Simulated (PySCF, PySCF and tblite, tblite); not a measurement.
**C2H6FSi2−: a path driven as pyramidal inversion, and NMR exchange**

Aim: the barrier and rate of pyramidal inversion in C2H6FSi2− (`F[SiH-][C@H]1C[SiH2]1`), and what it does to NMR lines.

Programs: PySCF 2.14.0 with density-fitted response routines of our own, and tblite 0.8.0. All values are computed, except where a source is named. Atoms count from 0 throughout.

## Step 1: The starting structure

11 atoms, charge -1, multiplicity 1; geometry from: force field or distance geometry start.

Bonds of the start (Å): C2–C3 1.47, C2–H6 1.09, C2–Si4 1.81, C3–H7 1.09, C3–H8 1.08, C3–Si4 1.92, F0–Si1 1.59, Si1–C2 1.87, Si1–H5 1.49, Si4–H10 1.48, Si4–H9 1.48.

## Step 2: GFN2-xTB relaxation, start minimum

What the job is given:

```
{"job": {"xc": "GFN2-xTB", "basis": "xTB", "kind": "relax"}, "charge": -1, "multiplicity": 1}
F     -2.569400    -0.353500    -1.323400
Si    -1.948900    -0.355600     0.141200
C     -0.380900     0.669400     0.085300
C      0.763000     0.386100     0.965800
Si     0.942200    -0.119400    -0.872700
H     -1.646000    -1.763900     0.524500
H     -0.584000     1.711600    -0.167300
H      0.781800    -0.487400     1.619500
H      1.451300     1.171500     1.239400
H      2.038100     0.728200    -1.395000
H      1.158100    -1.584400    -0.843300
```

The run is started by

```
OMP_NUM_THREADS=1 python ens_run.py task.json out
```

One launch serves the whole session.

The log of the run:

```text
step      E/eV     max force
  0    -425.18063    3.948
  1    -425.50882    2.258
  2    -425.69785    1.337
  3    -425.81280    0.761
  4    -425.85251    0.769
  5    -425.89922    0.632
  6    -425.93845    0.530
  7    -425.96466    0.539
  8    -425.98136    0.531
  9    -426.00380    0.390
 10    -426.01759    0.367
 11    -426.03155    0.319
 12    -426.03855    0.237
 13    -426.04265    0.202
 14    -426.04686    0.184
 15    -426.05005    0.143
 16    -426.05165    0.091
 17    -426.05270    0.090
 18    -426.05366    0.076
 19    -426.05450    0.099
 20    -426.05536    0.084
 21    -426.05647    0.105
 22    -426.05808    0.121
 23    -426.06011    0.136
 24    -426.06196    0.112
 25    -426.06319    0.085
 26    -426.06405    0.080
 27    -426.06495    0.081
 28    -426.06574    0.085
 29    -426.06625    0.066
 30    -426.06661    0.052
 31    -426.06699    0.055
 32    -426.06740    0.079
 33    -426.06773    0.068
 34    -426.06790    0.036
 35    -426.06798    0.028
 36    -426.06805    0.023
 37    -426.06810    0.029
 38    -426.06817    0.033
 39    -426.06825    0.029
 40    -426.06832    0.023
 41    -426.06838    0.019
 42    -426.06841    0.018
 43    -426.06844    0.017
 44    -426.06849    0.018
 45    -426.06855    0.023
 46    -426.06862    0.023
 47    -426.06869    0.024
 48    -426.06875    0.025
 49    -426.06880    0.018
 50    -426.06883    0.013
 51    -426.06885    0.011
 52    -426.06887    0.014
 53    -426.06889    0.019
 54    -426.06892    0.016
 55    -426.06894    0.011
 56    -426.06896    0.011
 57    -426.06898    0.013
 58    -426.06901    0.019
 59    -426.06905    0.021
 60    -426.06908    0.013
 61    -426.06909    0.009
 62    -426.06910    0.007
 63    -426.06911    0.009
 64    -426.06912    0.011
 65    -426.06913    0.012
 66    -426.06914    0.010
 67    -426.06915    0.007
 68    -426.06916    0.008
 69    -426.06916    0.007
 70    -426.06917    0.008
 71    -426.06918    0.007
 72    -426.06918    0.006
 73    -426.06919    0.007
 74    -426.06920    0.010
 75    -426.06921    0.015
 76    -426.06923    0.015
 77    -426.06925    0.010
 78    -426.06926    0.008
 79    -426.06926    0.004
 80    -426.06926    0.004
 81    -426.06927    0.006
 82    -426.06927    0.009
 83    -426.06928    0.009
 84    -426.06928    0.004
 85    -426.06928    0.003
 86    -426.06928    0.004
 87    -426.06929    0.005
 88    -426.06929    0.006
 89    -426.06929    0.005
 90    -426.06929    0.002
```

Relaxing gained 0.889 eV and moved the atoms by 0.22 Å on average (rms).

## Step 3: Relaxed scan, inversion

What the job is given:

```
{"job": {"xc": "GFN2-xTB", "basis": "xTB", "coordinate": [["t", [5, 0, 2, 1], 0.3333333333333333], ["t", [0, 2, 5, 1], 0.3333333333333333], ["t", [2, 5, 0, 1], 0.3333333333333333]], "kind": "drive"}, "charge": -1, "multiplicity": 1}
F     -2.755127    -0.334828    -1.141237
Si    -2.042333    -0.278195     0.416475
C     -0.386460     0.581006    -0.027536
C      0.775803     0.357932     0.938097
Si     1.162593    -0.143089    -0.831645
H     -1.617914    -1.728280     0.421007
H     -0.527376     1.641839    -0.264928
H      0.608417    -0.418746     1.679133
H      1.238571     1.232511     1.393467
H      2.209194     0.655547    -1.489161
H      1.340057    -1.563025    -1.119636
```

The log of the run:

```text
point  coordinate     E/eV
  0    -39.400     -425.94133
  1    -28.300     -425.60564
  2    -12.200     -425.46446
  3      0.000     -425.50019
  4     12.000     -425.50450
  5     24.000     -425.50384
  6     35.500     -425.48421
  7     45.400     -425.37575
```

The highest point is number 7, 13.0 kcal/mol above the first.

## Step 4: Nudged elastic band, leg 1

The job, as its differences from that of step 3:

```diff
@@ -1,2 +1,2 @@
-{"job": {"xc": "GFN2-xTB", "basis": "xTB", "coordinate": [["t", [5, 0, 2, 1], 0.3333333333333333], ["t", [0, 2, 5, 1], 0.3333333333333333], ["t", [2, 5, 0, 1], 0.3333333333333333]], "kind": "drive"}, "charge": -1, "multiplicity": 1}
+{"job": {"xc": "GFN2-xTB", "basis": "xTB", "kind": "neb"}, "charge": -1, "multiplicity": 1}
 F     -2.755127    -0.334828    -1.141237
```

The log of the run:

```text
image   E - E0 / eV
  0       0.0000
  1       0.2059
  2       0.6267
  3       0.5874
  4       0.5456
  5       0.5641
  6       0.5594
```

The highest point is number 2, 14.5 kcal/mol above the first.

## Step 5: Saddle search, leg 1

What the job is given:

```
{"job": {"xc": "GFN2-xTB", "basis": "xTB", "kind": "saddle"}, "charge": -1, "multiplicity": 1}
F     -3.393525    -0.263928    -0.541315
Si    -2.039718    -0.385258     0.420588
C     -0.631851     0.592548    -0.025617
C      0.710393     0.366187     0.552817
Si     1.673882     0.114190    -1.077989
H     -2.059971    -1.826045     0.657050
H     -0.788146     1.588630    -0.427776
H      0.719230    -0.485009     1.243129
H      1.087924     1.245984     1.089585
H      3.062971     0.404010    -0.649166
H      1.658811    -1.351309    -1.241307
```

The log of the run:

```text
step      E/eV     max force
  0    -425.44256   0.0540
  1    -425.43514   0.0686
  2    -425.43169   0.1399
  3    -425.43426   0.0389
  4    -425.43334   0.0429
  5    -425.43357   0.0279
  6    -425.43358   0.0010
lowest wavenumbers (cm-1): -144.4 75.8 114.2 152.6 214.5 265.3
```

Point group C1; 1 imaginary mode, 144i cm⁻¹, carried by H9, Si4, C2, H10. It was not shown to link both ends.

## Step 6: Saddle search, leg 1

What the job is given:

```
{"job": {"xc": "GFN2-xTB", "basis": "xTB", "kind": "saddle"}, "charge": -1, "multiplicity": 1}
F     -3.286805    -0.315787    -0.279496
Si    -1.682127    -0.852038    -0.314984
C     -0.749910     0.625640     0.151661
C      0.644551     0.623234     0.503814
Si     1.944394     0.176283    -0.941982
H     -1.859526    -1.686763     0.890213
H     -1.074699     1.558994    -0.317381
H      0.859287    -0.159416     1.235258
H      0.972951     1.582285     0.906998
H      2.977937    -0.613377    -0.194439
H      1.253945    -0.939055    -1.639662
```

The log of the run:

```text
step      E/eV     max force
  0    -425.37575   0.7723
  1    -425.45878   0.4363
  2    -425.48582   0.4265
  3    -425.49222   0.2623
  4    -425.49796   0.1811
  5    -425.49966   0.1275
  6    -425.50221   0.0490
  7    -425.50301   0.0674
  8    -425.50315   0.0404
  9    -425.50325   0.0239
 10    -425.50337   0.0249
 11    -425.50365   0.0269
 12    -425.50375   0.0177
 13    -425.50382   0.0197
 14    -425.50384   0.0049
 15    -425.50385   0.0046
 16    -425.50385   0.0000
lowest wavenumbers (cm-1): -102.1 35.1 78.3 134.6 174.4 255.7
```

Point group C1; 1 imaginary mode, 102i cm⁻¹, carried by H10, H9. It was not shown to link both ends.

## Step 7: DFT refinement, start: PBE0-D3(BJ)/def2-SVP

What the job is given:

```
{"job": {"xc": "PBE0", "basis": "def2-SVP", "kind": "refine"}, "charge": -1, "multiplicity": 1}
F     -2.755127    -0.334828    -1.141237
Si    -2.042333    -0.278195     0.416475
C     -0.386460     0.581006    -0.027536
C      0.775803     0.357932     0.938097
Si     1.162593    -0.143089    -0.831645
H     -1.617914    -1.728280     0.421007
H     -0.527376     1.641839    -0.264928
H      0.608417    -0.418746     1.679133
H      1.238571     1.232511     1.393467
H      2.209194     0.655547    -1.489161
H      1.340057    -1.563025    -1.119636
```

The log of the run:

```text
step      E/eV     max force
  0    -20623.75121   1.1920
  1    -20623.84303   0.6998
  2    -20623.88961   0.3726
  3    -20623.91384   0.1811
  4    -20623.92335   0.2082
  5    -20623.92835   0.2537
  6    -20623.93335   0.1547
  7    -20623.93512   0.0553
  8    -20623.93551   0.0496
  9    -20623.93570   0.0307
 10    -20623.93568   0.0214
 11    -20623.93573   0.0079
```

Wall time 72 s (1 thread of Arm Neoverse V1, shared host); peak memory 0.6 GiB.

Relaxing gained 0.185 eV and moved the atoms by 0.26 Å on average (rms).

DFT refinement, saddle of leg 1: PBE0-D3(BJ)/def2-SVP:

What the job is given:

```
{"job": {"xc": "PBE0", "basis": "def2-SVP", "kind": "refine"}, "charge": -1, "multiplicity": 1}
F     -3.440713    -0.283496    -0.477691
Si    -2.011900    -0.441889     0.348754
C     -0.653277     0.616113     0.005661
C      0.711954     0.397166     0.519091
Si     1.749493     0.167051    -1.083706
H     -2.092366    -1.848896     0.702119
H     -0.823014     1.584899    -0.451027
H      0.749013    -0.455314     1.209626
H      1.090606     1.279026     1.051339
H      3.118269     0.273542    -0.520539
H      1.601934    -1.288202    -1.303627
```

The log of the run:

```text
step      E/eV     max force
  0    -20622.73310   2.0491
  1    -20622.93251   1.1837
  2    -20623.02975   0.6518
  3    -20623.05936   0.3250
  4    -20623.06267   0.4223
  5    -20623.07131   0.3629
  6    -20623.07255   0.3044
  7    -20623.06819   0.3707
  8    -20623.07117   0.5125
  9    -20623.07084   0.2297
 10    -20623.06699   0.3308
 11    -20623.07259   0.3717
 12    -20623.07539   0.2968
 13    -20623.06982   0.8022
 14    -20623.07713   0.1943
 15    -20623.07801   0.0585
 16    -20623.07720   0.1470
 17    -20623.07765   0.0838
 18    -20623.07733   0.0821
 19    -20623.07731   0.0412
 20    -20623.07702   0.0472
 21    -20623.07656   0.0583
 22    -20623.07638   0.1513
 23    -20623.07677   0.0520
 24    -20623.07661   0.0435
```

Wall time 2.6 min (1 thread of Arm Neoverse V1, shared host); peak memory 0.61 GiB.

**What went wrong.** The run ended before it met its thresholds. Numbers from the part that failed are no properties of the molecule.

(Continued in part 2 of 2.)
